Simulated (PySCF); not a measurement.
# One shape, several levels: CdH2 (SMILES [H][Cd][H])

We compute a comparison of 6 runs (B3LYP/STO-3G, PBE/STO-3G, UPBE0/STO-3G, CCSDT/STO-3G, CISD/STO-3G, UCCSD(T)/STO-3G) of CdH2. 

Program for the calculation: PySCF 2.14.0.

7 further runs of the same task are left out: 1 that didn't finish, 6 set aside as unsound or not needed.

## Step 1: The system as given

CdH2 has 3 atoms, charge 0, and is taken as a singlet. As SMILES, `[H][Cd][H]`. One bond was lengthened or shortened from a relaxed shape.

Bond lengths: Cd1–H2 1.657 Å, Cd1–H3 1.990 Å. Angles: H2–Cd1–H3 180.0°.

## Step 2: A single-point energy at B3LYP/STO-3G (run 1)

input.py reads:

```python
from pyscf import gto, dft

mol = gto.Mole()
mol.atom = '''
Cd    -0.005907    -0.007740     0.627697
H     -0.039374    -0.048710     3.758312
H      0.032484     0.040402    -3.132542
'''
mol.charge = 0
mol.max_memory = 1860
mol.verbose = 3
mol.spin = 0
mol.unit = 'bohr'
mol.basis = 'sto-3g'
mol.build()

mf = dft.RKS(mol)
mf.xc = 'b3lyp'
mf.grids.level = 5
mf.conv_tol = 1e-10
mf.kernel()
if not mf.converged:
    mf = mf.newton().run(mf.mo_coeff, mf.mo_occ)

e_final = mf.e_tot
print('Final energy', e_final)
```

On the command line:

```console
$ OMP_NUM_THREADS=1 python input.py
```

The program printed:

```text
converged SCF energy = -5414.66890844182
Final energy -5414.66890844182
```

Run time: 2.2 s. Hardware: 1 thread of Arm Neoverse V2, shared host; peak memory 0.21 GiB.

## Step 3: A single-point energy at PBE/STO-3G (run 2)

job.py reads:

```python
from pyscf import gto, dft

mol = gto.M(
    atom=[
    ('Cd', (-0.003126, -0.004096, 0.332163)),
    ('H', (-0.020836, -0.025776, 1.988813)),
    ('H', (0.017190, 0.021380, -1.657670)),
],
    verbose=4,
    basis='sto-3g',
    max_memory=1860,
)

ks = dft.RKS(mol)
ks.xc = 'pbe'
ks.grids.level = 5
ks.conv_tol = 1e-10
ks.kernel()
if not ks.converged:
    ks = ks.newton().run(ks.mo_coeff, ks.mo_occ)

etot = ks.e_tot
print('E = %.10f Eh' % etot)
```

On the command line:

```console
$ OMP_NUM_THREADS=1 python job.py
```

The program printed:

```text
PySCF version 2.14.0

[INPUT] num. atoms = 3
[INPUT] num. electrons = 50
[INPUT] charge = 0
[INPUT] spin (= nelec alpha-beta = 2S) = 0
[INPUT] symmetry False subgroup None
[INPUT] Mole.unit = angstrom
[INPUT] Symbol           X                Y                Z      unit          X                Y                Z       unit  Magmom
[INPUT]  1 Cd    -0.003126000000  -0.004096000000   0.332163000000 AA   -0.005907283865  -0.007740318206   0.627697098714 Bohr   0.0
[INPUT]  2 H     -0.020836000000  -0.025776000000   1.988813000000 AA   -0.039374333531  -0.048709580587   3.758311882975 Bohr   0.0
[INPUT]  3 H      0.017190000000   0.021380000000  -1.657670000000 AA    0.032484392081   0.040402344543  -3.132542304908 Bohr   0.0

[... 59 lines left out ...]
converged SCF energy = -5414.06727991643
E = -5414.0672799164 Eh
```

It took 2.1 s on 1 thread of Arm Neoverse V2, shared host; peak memory 0.21 GiB.

## Step 4: A single-point energy at UPBE0/STO-3G (run 3)

start.xyz reads:

```xyz
3
CdH2
Cd    -0.003126    -0.004096     0.332163
H     -0.020836    -0.025776     1.988813
H      0.017190     0.021380    -1.657670
```

job.py reads:

```python
from pyscf import gto, dft

system = gto.M(
    atom='start.xyz',
    basis='sto-3g',
    verbose=3,
    max_memory=1860,
    spin=0,
)

mf = dft.UKS(system)
mf.xc = 'pbe0'
mf.grids.level = 5
mf.conv_tol = 1e-10
mf.kernel()
if not mf.converged:
    mf = mf.newton().run(mf.mo_coeff, mf.mo_occ)
for _ in range(3):
    mo, _, stable, _ = mf.stability(return_status=True)
    if stable:
        break
    mf.kernel(mf.make_rdm1(mo, mf.mo_occ))

e_tot = mf.e_tot
print(f'total energy: {e_tot:.8f} hartree')
```

On the command line:

```console
$ OMP_NUM_THREADS=1 python job.py
```

The program printed:

```text
converged SCF energy = -5414.38215242606  <S^2> = 2.4655833e-12  2S+1 = 1
<class 'pyscf.dft.uks.UKS'> wavefunction is stable in the internal stability analysis
total energy: -5414.38215243 hartree
```

Wall time 14 s (1 thread of Arm Neoverse V2, shared host); peak memory 0.29 GiB.

Runs 4 to 5 aren't shown in full; the table further down has their settings and results.

## Step 5: The energy at UCCSD(T)/STO-3G (run 6)

input.py reads:

```python
from pyscf import gto, cc

mol = gto.M(
    atom='''
Cd    -0.005907    -0.007740     0.627697
H     -0.039374    -0.048710     3.758312
H      0.032484     0.040402    -3.132542
''',
    verbose=3,
    charge=0,
    basis='sto-3g',
    unit='bohr',
    max_memory=1860,
)

mf = mol.UHF()
mf.conv_tol = 1e-10
mf.kernel()
if not mf.converged:
    mf = mf.newton().run(mf.mo_coeff, mf.mo_occ)
for _ in range(3):
    mo, _, stable, _ = mf.stability(return_status=True)
    if stable:
        break
    mf.kernel(mf.make_rdm1(mo, mf.mo_occ))

mycc = cc.CCSD(mf, frozen=14)
mycc.kernel()
e_t = mycc.ccsd_t()
e_final = mycc.e_tot + e_t
print('E(%s) = %.9f' % ('CCSD(T)', e_final))
```

On the command line:

```console
$ OMP_NUM_THREADS=1 python input.py
```

The program printed:

```text
converged SCF energy = -5412.68168845831  <S^2> = 9.2370556e-13  2S+1 = 1
<class 'pyscf.scf.uhf.UHF'> wavefunction is stable in the internal stability analysis
E(UCCSD) = -5412.734166272697  E_corr = -0.05247781438134881
UCCSD(T) correction = -0.000812282969011006
E(CCSD(T)) = -5412.734978556
```

Run time: 0.89 s. Hardware: 1 thread of Arm Neoverse V2, shared host; peak memory 0.12 GiB.

## Step 6: Overview of the runs

```csv
run,level,follow instability,integration grid,energy (Eh),dipole moment (D) of the reference,HOMO energy (eV),LUMO energy (eV),wall time
1,B3LYP/STO-3G,–,5,-5414.668908,0.45,-3.80,4.16,2.2 s
2,PBE/STO-3G,–,5,-5414.067280,0.44,-2.11,3.52,2.1 s
3,UPBE0/STO-3G,yes,5,-5414.382152,0.44,-4.01,4.67,14 s
4,CCSDT/STO-3G,–,–,-5412.735354,0.51,-7.16,8.81,1.3 s
5,CISD/STO-3G,–,–,-5412.732875,0.51,-7.16,8.81,0.62 s
6,UCCSD(T)/STO-3G,yes,–,-5412.734979,0.51,-7.16,8.81,0.89 s
```

## Step 7: Results

| quantity | value |
| --- | --- |
| run 6: total energy | -5412.73498 Eh |
| run 6: dipole moment (Hartree–Fock density) | 0.51 D |
| run 6: HOMO energy (Hartree–Fock orbitals) | -7.16 eV |
| run 6: LUMO energy (Hartree–Fock orbitals) | 8.81 eV |
| run 6: HOMO–LUMO gap (Hartree–Fock orbitals) | 15.97 eV |
| run 6: correlation energy (14 core orbitals frozen) | -53.3 mEh |
| run 6: (T) correction | -0.81 mEh |
| run 6: T1 diagnostic | 0.010 |

**Reading.** Over runs 1, 2, 3 the dipole moment (its size) runs from 0.44 D (PBE/STO-3G) to 0.45 D (B3LYP/STO-3G). Over runs 1, 2, 3 the HOMO–LUMO gap runs from 5.62 eV (PBE/STO-3G) to 8.68 eV (UPBE0/STO-3G). Totals of different functionals can't be ranked against each other. In runs 1, 2, 3, 4, 5, 6 the basis is minimal, so the values are rough. In runs 1, 2, 3, 4, 5, 6 relativity is left out where basis or elements ask for it. All runs together took 21 s, the longest 14 s.
